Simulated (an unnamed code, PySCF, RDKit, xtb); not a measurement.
# Isomers of SnH2I2, a sample narrowed down, part 2 of 2

Which of a sample of isomers of SnH2I2 is the most stable in the gas at 298.15 K, and what are its properties? The sample is small against all isomers, and the most stable one of this formula need not be in it.

xtb, the unnamed code and PySCF; isolated molecules. The steps go on from the part before.

## Step 14: Frequencies after a tight-binding relaxation (GFN2-xTB)

File start.xyz:

```xyz
5
c054b
I     -3.145440    -2.068970     2.394090
I     -0.009805    -0.992146    -0.453771
Sn    -0.734659    -0.910544     2.132742
H     -0.880767     0.726678     2.590931
H      0.393139    -1.825715     3.028461
```

On the command line:

```
$ xtb start.xyz --gfn 2 --ohess tight
```

What it wrote, shortened:

```text
* xtb version 6.7.1
[...]
          :  # basis functions                  32          :
[...]
          :  # electrons                        20          :
[...]
          :  Hamiltonian                  GFN2-xTB          :
[...]
          :  net charge                          0          :
          :  unpaired electrons                  0          :
[...]
   *** convergence criteria satisfied after 18 iterations ***
[...]
   *** GEOMETRY OPTIMIZATION CONVERGED AFTER 6 ITERATIONS ***
[...]
   *** convergence criteria satisfied after 3 iterations ***
[...]
         ::                     SUMMARY                     ::
         :::::::::::::::::::::::::::::::::::::::::::::::::::::
         :: total energy             -10.836936998273 Eh    ::
         :: gradient norm              0.000226330705 Eh/a0 ::
         :: HOMO-LUMO gap              3.015153274303 eV    ::
         ::.................................................::
         :: SCC energy               -10.852079421492 Eh    ::
         :: -> isotropic ES           -0.001265717784 Eh    ::
         :: -> anisotropic ES          0.002035478109 Eh    ::
         :: -> anisotropic XC         -0.004612760548 Eh    ::
         :: -> dispersion             -0.004616520913 Eh    ::
         :: repulsion energy           0.015142423220 Eh    ::
         :: add. restraining           0.000000000000 Eh    ::
         :: total charge               0.000000000000 e     ::
         :::::::::::::::::::::::::::::::::::::::::::::::::::::
[...]
        10        2.0000           -0.4311682             -11.7327 (HOMO)
        11                         -0.3203633              -8.7175 (LUMO)
[...]
     #   Z          covCN         q      C6AA      α(0)
     1  53          0.878    -0.124   380.981    33.695
     2  53          0.878    -0.124   380.953    33.694
     3  50          3.595     0.255   322.204    32.781
     4   1          0.924    -0.004     3.121     2.763
     5   1          0.924    -0.004     3.121     2.763
[...]
          | TOTAL ENERGY              -10.836936998274 Eh   |
          | TOTAL ENTHALPY            -10.818111288220 Eh   |
          | TOTAL FREE ENERGY         -10.858318923595 Eh   |
          | GRADIENT NORM               0.000226249643 Eh/α |
[...]
```

## Step 15: Electronic excitations (TD-CAM-B3LYP/def2-SVPD)

An in-house driver calls PySCF's response routines at TD-CAM-B3LYP/def2-SVPD; it has no typed input.

What it wrote:

```text
coarse grid: 29024 points
cycle   1  E = -807.4839615202  dE = -8.398e+01  |g| = 4.377e+00  |ddm| = 1.508e+01
cycle   2  E = -804.7530326558  dE =  2.731e+00  |g| = 3.887e+00  |ddm| = 4.444e+01
cycle   3  E = -810.1377081268  dE = -5.385e+00  |g| = 1.272e+00  |ddm| = 4.339e+01
cycle   4  E = -810.9295544812  dE = -7.918e-01  |g| = 2.686e-01  |ddm| = 2.709e+00
cycle   5  E = -810.9517860498  dE = -2.223e-02  |g| = 1.269e-01  |ddm| = 6.878e-01
cycle   6  E = -810.9566444973  dE = -4.858e-03  |g| = 3.095e-02  |ddm| = 2.072e-01
cycle   7  E = -810.9570484194  dE = -4.039e-04  |g| = 9.219e-03  |ddm| = 6.360e-02
cycle   8  E = -810.9570883790  dE = -3.996e-05  |g| = 1.463e-03  |ddm| = 1.777e-02
cycle   9  E = -810.9570898143  dE = -1.435e-06  |g| = 3.056e-04  |ddm| = 4.220e-03
final grid: 52880 points
cycle  10  E = -810.9569726130  dE = -1.251e-07  |g| = 1.365e-04  |ddm| = 1.206e-03
cycle  11  E = -810.9569726238  dE = -1.071e-08  |g| = 8.619e-05  |ddm| = 3.769e-04
cycle  12  E = -810.9569726269  dE = -3.192e-09  |g| = 2.966e-05  |ddm| = 1.580e-04
cycle  13  E = -810.9569726275  dE = -5.966e-10  |g| = 9.721e-06  |ddm| = 7.816e-05
converged SCF energy = -810.9569726275

Static polarisability (au): isotropic 114.605, principal 90.850 106.206 146.757

Singlet excitations
state   eV       nm        f      main configurations
  1   4.3909    282.4   0.03750   H->L 0.90
  2   4.4541    278.4   0.01306   H-1->L 0.93
  3   4.4776    276.9   0.00000   H-2->L 0.92
  4   4.6237    268.1   0.01528   H-3->L 0.90
  5   5.7572    215.4   0.00048   H->L+1 0.85
  6   5.8518    211.9   0.00000   H-1->L+1 0.89
  7   5.9703    207.7   0.00950   H-2->L+1 0.90
  8   6.1691    201.0   0.00009   H-3->L+1 0.69, H-4->L 0.23

Triplet excitations (Tamm-Dancoff, eV): 3.9022 4.0127 4.0996
```

The roots found:

```tsv
excited state	energy (eV)	strength
1	4.391	0.0375
2	4.454	0.0131
3	4.478	0.0000
4	4.624	0.0153
5	5.757	0.0005
6	5.852	0.0000
7	5.970	0.0095
8	6.169	0.0001
```

## Step 16: The cation at the same geometry (PBE0/def2-TZVPD)

File input.yaml:

```yaml
crystal:
  periodic: [false, false, false]
  atoms:
    - {symbol: I, position_ang: [-3.145440, -2.068970, 2.394090]}
    - {symbol: I, position_ang: [-0.009805, -0.992146, -0.453771]}
    - {symbol: Sn, position_ang: [-0.734659, -0.910544, 2.132742]}
    - {symbol: H, position_ang: [-0.880767, 0.726678, 2.590931]}
    - {symbol: H, position_ang: [0.393139, -1.825715, 3.028461]}
basis:
  gaussian: {orbitals: def2-TZVPD}
magnetization: {spin_polarized: true, initial_magnetization: 1}
hamiltonian: {xc: pbe0}
total_charge: 1
```

On the command line:

```
$ dft run input.yaml --threads 2 --pin off --max-ram 5220MiB --events-out events.jsonl --progress --plain --runs-dir runs
```

What it wrote:

```text
Warning: RAYON_NUM_THREADS=2 ignored (pool sized by the plan → 2); use --threads N
[... 2 set-up lines as earlier in the session ...]
  parameter a = 0.25
  parameter kappa = 0.804
  parameter beta = 0.06672455060314922
  exchange = (1 - a)*pbe_x(kappa = kappa, mu = beta*pi^2/3) + a*exact_x
  correlation = pbe_c(beta = beta)
1508 factors; their error is unknown
mean field evaluation 1: about -22058.7321 eV, gradient 1.1e1 eV
mean field evaluation 2: about -22058.9686 eV, gradient 1.1e1 eV
mean field evaluation 4: about -22059.2848 eV, gradient 8.7e-1 eV
mean field evaluation 8: about -22059.8268 eV, gradient 6.5e-1 eV
mean field evaluation 16: about -22059.8276 eV, gradient 5.8e-4 eV
mean field evaluation 32: about -22059.7496 eV, gradient 1.9e-1 eV
mean field evaluation 64: about -22059.7997 eV, gradient 1.1e-1 eV
mean field -22059.82764186 eV, -810.6837131503 hartree, gradient 4.9e-6 eV, S^2 0.760874; 9 other end points of the search recorded, 0 dependent functions left out
reference -22059.82767522 eV, -810.6837143762 hartree; 37, 36 occupied and 155, 156 virtual orbitals, 1508 factors
Total energy: -22059.82767522 eV, -810.6837143762 hartree
```

Wall time 88 s (2 threads of Arm Neoverse V1, shared host); peak memory 1.2 GiB.

Difference from the parent: 9.46 eV.

## Step 17: The anion at the same geometry (PBE0/def2-TZVPD)

input.yaml: that of step 16 with these lines changed.

```diff
@@ -9,5 +9,11 @@
 basis:
-  gaussian: {orbitals: def2-TZVPD}
-magnetization: {spin_polarized: true, initial_magnetization: 1}
-hamiltonian: {xc: pbe0}
-total_charge: 1
+  gaussian:
+    orbitals: def2-TZVPD
+total_charge: -1
+magnetization:
+  spin_polarized: true
+  initial_magnetization: 1
+hamiltonian:
+  xc: pbe0
+scf:
+  lower_state_search: "off"
```

On the command line:

```
$ dft run input.yaml --threads 2 --pin off --max-ram 5220MiB --events-out events.jsonl --progress --plain --runs-dir runs
```

What it wrote, shortened:

```text
Warning: RAYON_NUM_THREADS=2 ignored (pool sized by the plan → 2); use --threads N
[... 2 set-up lines as earlier in the session ...]
[...]
1508 factors; their error is unknown
[...]
mean field -22070.07363718 eV, -811.0602465330 hartree, gradient 4.0e-6 eV, S^2 0.753091; 0 other end points of the search recorded, 0 dependent functions left out
reference -22070.07368574 eV, -811.0602483175 hartree; 38, 37 occupied and 154, 155 virtual orbitals, 1508 factors
Total energy: -22070.07368574 eV, -811.0602483175 hartree
Checks for a lower state left out: stability, starts, cluster_reference, orbital_swaps, neighbouring_geometries, increment
```

It took 9 s on 2 threads of Arm Neoverse V1, shared host; peak memory 0.71 GiB.

Parent less the species with the added electron: 0.78 eV.

## Step 18: The triplet at the same geometry (PBE0/def2-TZVPD)

input.yaml: that of step 17 with these lines changed.

```diff
@@ -9,11 +9,4 @@
 basis:
-  gaussian:
-    orbitals: def2-TZVPD
-total_charge: -1
-magnetization:
-  spin_polarized: true
-  initial_magnetization: 1
-hamiltonian:
-  xc: pbe0
-scf:
-  lower_state_search: "off"
+  gaussian: {orbitals: def2-TZVPD}
+hamiltonian: {xc: pbe0}
+magnetization: {spin_polarized: true, initial_magnetization: 2}
```

On the command line:

```
$ dft run input.yaml --threads 2 --pin off --max-ram 5220MiB --events-out events.jsonl --progress --plain --runs-dir runs
```

What it wrote, shortened:

```text
Warning: RAYON_NUM_THREADS=2 ignored (pool sized by the plan → 2); use --threads N
[... 7 set-up lines as earlier in the session ...]
1508 factors; their error is unknown
mean field evaluation 1: about -22064.1256 eV, gradient 8.7e0 eV
mean field evaluation 2: about -22064.4832 eV, gradient 7.2e0 eV
mean field evaluation 4: about -22064.7732 eV, gradient 5.7e-1 eV
mean field evaluation 8: about -22064.7762 eV, gradient 5.5e-2 eV
mean field evaluation 16: about -22065.3206 eV, gradient 3.2e-3 eV
mean field evaluation 32: about -22065.2202 eV, gradient 3.2e-1 eV
mean field evaluation 64: about -22065.2831 eV, gradient 1.6e-1 eV
mean field -22065.32059971 eV, -810.8855756278 hartree, gradient 2.0e-6 eV, S^2 2.006831; 9 other end points of the search recorded, 0 dependent functions left out
reference -22065.32065942 eV, -810.8855778221 hartree; 38, 36 occupied and 154, 156 virtual orbitals, 1508 factors
Total energy: -22065.32065942 eV, -810.8855778221 hartree
```

Run time: 84 s. Hardware: 2 threads of Arm Neoverse V1, shared host; peak memory 1.2 GiB.

It lies 3.97 eV above the singlet.

## Step 19: Stability of the closed-shell solution (PBE0/def2-SVP)

File calc.py:

```python
# [I][SnH2][I]
from pyscf import gto, dft

mol = gto.M(
    atom='''
I     -3.145440    -2.068970     2.394090
I     -0.009805    -0.992146    -0.453771
Sn    -0.734659    -0.910544     2.132742
H     -0.880767     0.726678     2.590931
H      0.393139    -1.825715     3.028461
''',
    ecp={'I': 'def2-svp', 'Sn': 'def2-svp'},
    spin=0,
    verbose=3,
    max_memory=3720,
    basis='def2-svp',
)

mf = dft.RKS(mol)
mf.xc = 'pbe0'
mf = mf.density_fit(auxbasis='def2-universal-jkfit')
mf.grids.level = 3
mf.max_cycle = 100
mf.kernel()
if not mf.converged:
    mf = mf.newton().run(mf.mo_coeff, mf.mo_occ)

energy = mf.e_tot
print('E(%s) = %.9f' % ('PBE0', energy))
mo_i, mo_e, stable_i, stable_e = mf.stability(internal=True, external=True, return_status=True)
print('stable: internal', stable_i, 'external', stable_e)
```

On the command line:

```
$ OMP_NUM_THREADS=2 python calc.py
```

What it wrote:

```text
converged SCF energy = -811.002380011839
E(PBE0) = -811.002380012
<class 'pyscf.df.df_jk.DFRKS'> wavefunction is stable in the internal stability analysis
<class 'pyscf.df.df_jk.DFRKS'> wavefunction is stable in the real -> complex stability analysis
<class 'pyscf.df.df_jk.DFRKS'> wavefunction is stable in the RHF/RKS -> UHF/UKS stability analysis
stable: internal True external True
```

## Step 20: Summary of results

The summary covers parts 1 to 2.

| quantity | value |
| --- | --- |
| lowest structure found | [I][SnH2][I], singlet, C2v |
| next finalist | [I][SnH2][I], triplet, 61.7 kcal/mol higher in G |
| share at equilibrium, among the finalists | 100.0 % |
| funnel | 2 starts, 1 minima at GFN2-xTB, 2 screening runs, 2 relaxed, 2 ranked |
| harmonic wavenumbers, lowest and highest (PBE0-D4/def2-SVP) | 58 and 1965 cm⁻¹ |
| rotational constants, same geometry | 0.08031, 0.01386, 0.01189 cm⁻¹ |
| dipole moment (PBE0/def2-TZVPD) | 1.69 D |
| HOMO energy (PBE0/def2-TZVPD) | -7.69 eV |
| LUMO energy (PBE0/def2-TZVPD) | -2.27 eV |
| HOMO–LUMO gap (PBE0/def2-TZVPD) | 5.42 eV |
| lowest excitation (TD-CAM-B3LYP/def2-SVPD) | 4.39 eV (f = 0.037) |
| lowest triplet excitation, same level, Tamm-Dancoff | 3.90 eV |
| vertical ionisation energy | 9.46 eV |
| vertical electron affinity | 0.78 eV |
| vertical triplet less singlet | +3.97 eV |

What this shows: The lowest structure found is `[I][SnH2][I]`. Spin-orbit coupling, which matters for elements this heavy, is left out. Lowest found is not proven lowest: the search is finite, and each finalist counts with one conformer. Only 1 drawn pattern was tried, so whole families of isomers are missing, and the result ranks this sample alone.
